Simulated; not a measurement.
**Al: structure types compared**

Program: an electronic-structure code. Level of theory: DFT r2SCAN, scalar-relativistic, plane waves, PAW. These are calculated values, not measurements.

## Step 1: The system as given

The structure is orthorhombic, space group Cmce (No. 64). The conventional cell has a = 4.341 Å, b = 7.357 Å, c = 4.347 Å, α = 90.00°, β = 90.00°, γ = 90.00°. Al (site symmetry m) is surrounded by 7 Al at 2.35 to 2.69 Å.

Coordinates:

```
CELL_PARAMETERS angstrom
2.17054 -3.67867 0.00000
2.17054 3.67867 0.00000
0.00000 0.00000 4.34686
ATOMIC_POSITIONS crystal
Al 0.15250 0.84750 0.07850
Al 0.65250 0.34750 0.42150
Al 0.84750 0.15250 0.92150
Al 0.34750 0.65250 0.57850
```

This is candidate A: alpha-gallium type (Cmce, No. 64).

(A quick probe on a coarse mesh, which set the mesh and smearing, is not shown.)

## Step 3: A loose first relaxation (candidate A)

Input file input.yaml:

```yaml
crystal:
  lattice:
    - [2.1705443755, -3.6786701935, 0.0]
    - [2.1705443755, 3.6786701935, 0.0]
    - [0.0, 0.0, 4.3468631391]
  atoms:
    - { symbol: Al, position: [0.1525, 0.8475, 0.0785] }
    - { symbol: Al, position: [0.6525, 0.3475, 0.4215] }
    - { symbol: Al, position: [0.8475, 0.1525, 0.9215] }
    - { symbol: Al, position: [0.3475, 0.6525, 0.5785] }
basis:
  ecutwfc: 500
kpoints:
  mp_grid: { grid: [6, 6, 4] }
hamiltonian:
  xc: r2scan
scf:
  occupations: { method: gaussian, width: 0.1 }
  lower_state_search: "off"
output:
  forces: true
  stress: true
  eigenvalues: true
relax:
  adjacent_minimum: "off"
  f_tol: 0.04
  max_steps: 70
  cell: { stress_tol: 0.4 }
```

What time and memory should one allow on 1 thread of an x86-64 CPU, shared host?

About 19 s, with a peak of 0.68 GiB.
